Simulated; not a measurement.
# SiSn2: a single-point run

Aim: a sound single-point run of SiSn2. The structure is shown as the input types it. The cell is built on a prototype (ordering on diamond) and needn't be the phase found in nature.

Method: density functional or hybrid calculation with the settings of its input, plane waves (as first typed).

### 1 Starting point

It takes space group P-3m1 (No. 164, trigonal). The conventional cell has a = 4.377 Å, b = 4.377 Å, c = 10.831 Å, α = 90.00°, β = 90.00°, γ = 120.00°. Si (site symmetry 3m) has 1 Sn at 2.60 Å and 3 Si at 2.60 Å as nearest neighbours. Around Sn (site symmetry 3m) lie 1 Si at 2.60 Å and 3 Sn at 2.76 Å. Sn (site symmetry 3m) is surrounded by 4 Sn at 2.76 to 2.81 Å.

Coordinates:

```
CELL_PARAMETERS angstrom
4.37700 0.00000 0.00000
-2.18850 3.79060 0.00000
0.00000 0.00000 10.83084
ATOMIC_POSITIONS crystal
Si 0.66667 0.33333 0.52873
Sn 0.33333 0.66667 0.23111
Sn 0.00000 0.00000 0.87049
Si 0.33333 0.66667 0.47127
Sn 0.00000 0.00000 0.12951
Sn 0.66667 0.33333 0.76889
```

### 2 Input and run

File input.yaml:

```yaml
crystal:
  lattice:
    - [4.3770036184, 0.0, 0.0]
    - [-2.1885018092, 3.790596326, 0.0]
    - [0.0, 0.0, 10.830835141]
  atoms:
    - { symbol: Si, position: [0.6666666667, 0.3333333333, 0.5287291198] }
    - { symbol: Sn, position: [0.3333333333, 0.6666666667, 0.2311148551] }
    - { symbol: Sn, position: [0.0, 0.0, 0.8704914689] }
    - { symbol: Si, position: [0.3333333333, 0.6666666667, 0.4712708802] }
    - { symbol: Sn, position: [0.0, 0.0, 0.1295085311] }
    - { symbol: Sn, position: [0.6666666667, 0.3333333333, 0.7688851449] }
kpoints:
  mp_grid: { grid: [6, 6, 2] }
hamiltonian:
  xc: r2scan
scf:
  occupations: { method: fermi_dirac, width: 0.02 }
  n_extra_bands: 5
  max_iter: 96
output:
  forces: true
  stress: true
  eigenvalues: true
basis:
  ecutwfc: -100
```

Command:

```
> dft run input.yaml --threads 4 --pin off --max-ram 4608MiB --backend cpu --events-out ev --progress --plain --runs-dir out
```

Output:

```text
Error: invalid value for `basis.ecutwfc`: must be finite and > 0; got -100 eV
```

Run time: 0.2 s. Hardware: 4 threads of Arm Neoverse N1, shared host; peak memory 0.082 GiB.

### 3 Diagnosis

Nothing was computed: the input was turned down at the start. The line that matters: «invalid value for `basis.ecutwfc`: must be finite and > 0; got -100 eV»

In the input, basis.ecutwfc is -100. The number typed is not permitted for that setting.

What to do: delete basis.ecutwfc (the default then holds).

### 4 Again, with the input mended

Other changes include scf.max_iter, output requests.

Edit input.yaml of step 2 so:

```diff
@@ -19,3 +19,2 @@
   n_extra_bands: 5
-  max_iter: 96
 output:
@@ -24,3 +23,5 @@
   eigenvalues: true
-basis:
-  ecutwfc: -100
+  write_density: true
+  write_potential: true
+  elf: true
+  volumetric_format: npy
```

Command:

```
> dft run input.yaml --threads 4 --pin off --max-ram 4608MiB --backend cpu --events-out ev --progress --plain --runs-dir out
```

Excerpt of the output:

```text
[...]
Basis set: ecut = 500 eV, 4509 PW (Γ), exchange–correlation on 128×128×320 points (64 copies of the dense FFT grid, shifted against one another)
[...]
k-points: 14 of 72
[...]
SCF iter   1: F=—  HF=-25431.399836 eV  |F-HF|=—  |Δ(HF+E_count)|=         —  Δρ=5.00e-3  dr2=1.65e-1  dr2_τ=1.85e-2  ethr=1.77e-3  ⟨swp⟩=7.5  Hψ=2215  notcnv=0
preconditioner: auto → Resta (q_TF=auto, 2.297 Å⁻¹)  ε∞=4.6  [insulator: Δε(μ)=0.235 eV  Ē_g=7.139 eV  σ=0.020 eV  W_gap=0.99  n_scr=36 (ndim 8)  ℏωp=13.6 eV  f_vac=0.027  D(μ)=0.02/eV (n_scr^D=0)  ε∞_Penn≈4.6]
SCF iter   2: F=—  HF=-25431.403288 eV  |F-HF|=—  |Δ(HF+E_count)|=   3.45e-3  Δρ=2.51e-3  dr2=1.86e-2  dr2_τ=1.28e-4  ethr=2.58e-4  ⟨swp⟩=3.0  Hψ=761  notcnv=0  defer=9
[...]
SCF iter   6: F=—  HF=-25431.400135 eV  |F-HF|=—  |Δ(HF+E_count)|=   1.98e-5  Δρ=2.03e-5  dr2=2.62e-6  dr2_τ=1.10e-8  ethr=1.44e-8  ⟨swp⟩=2.1  Hψ=968  notcnv=0  defer=9
SCF iter   7: F=-25431.400135 eV  HF=-25431.400135 eV  |F-HF|=3.81e-8  |Δ(HF+E_count)|=   9.75e-8  Δρ=4.55e-6  dr2=4.02e-8  dr2_τ=7.63e-10  ethr=1.56e-10  ⟨swp⟩=13.5  Hψ=4138  notcnv=0
[...]
SCF converged after 7 iterations
Free energy (F): -25431.400135 eV
[...]
E sigma→0 (E₀):  -25431.399344 eV
[...]
Fermi energy:    7.323533 eV
[...]
  P = ⅓ Tr σ = 0.0004 GPa (0.004 kbar)
[...]
```

Run time: 9.3 s. Hardware: 4 threads of Arm Neoverse N1, shared host; peak memory 0.86 GiB.

Density in a lattice plane of the grid's cell (edges 4.38 and 10.83 Å, at 0.333 of the third edge), which holds Si and Sn.

Ten even steps from ' ' (0.01 e/Å³) to '@' (11.15 e/Å³):
```
                    
                    
                    
          ..++##::  
          ..##@@::  
            ....    
                    
                    
                    
                    
                    
                    
                    
                    
                    
                    
                    
                    
                    
                    
```
Columns run along the first of these edges and rows up along the second, over one cell in 10 and 20 even steps from the bottom left corner. Atoms in the plane (fractional): Si at (0.67, 0.53), Sn at (0.67, 0.77).

ELF in the same plane.

Ten even steps from '0' (0.01) to '9' (0.87):
```
3443210011
4444543345
6445643336
6546520024
5334420013
3102432234
1001478875
2112589986
6446763458
8667984479
6546787788
2333235543
1332000000
3443100001
5555310003
6776510014
6666510014
4555310002
3443100001
2332100000
```
Columns run along the first of these edges and rows up along the second, over one cell in 10 and 20 even steps from the bottom left corner. Atoms in the plane (fractional): Si at (0.67, 0.53), Sn at (0.67, 0.77).

Both are smooth fields of the valence electrons: close to the nuclei they are not physical.

The highest ELF values outside the cores: 0.93 on the Si–Si line, 1.1 Å from Si; 0.91 on the Si–Sn line, 1.0 Å from Si; 0.67 on the Sn–Sn line, 1.4 Å from Sn.

### 5 Outcome

| quantity | value |
| --- | --- |
| first try | refused |
| cause | value out of range |
| second try | converged, 7 SCF cycles |
| energy (zero set by the potentials) | -25431.4001 eV |
| pressure | 0.00 GPa |
| gap on the mesh | none (metal on this mesh) |
| largest force | 0.005 eV/Å |

In words: With the input mended the run converges in 7 SCF cycles. The largest force in the second run is 0.005 eV/Å, so the atoms are close to their relaxed places.
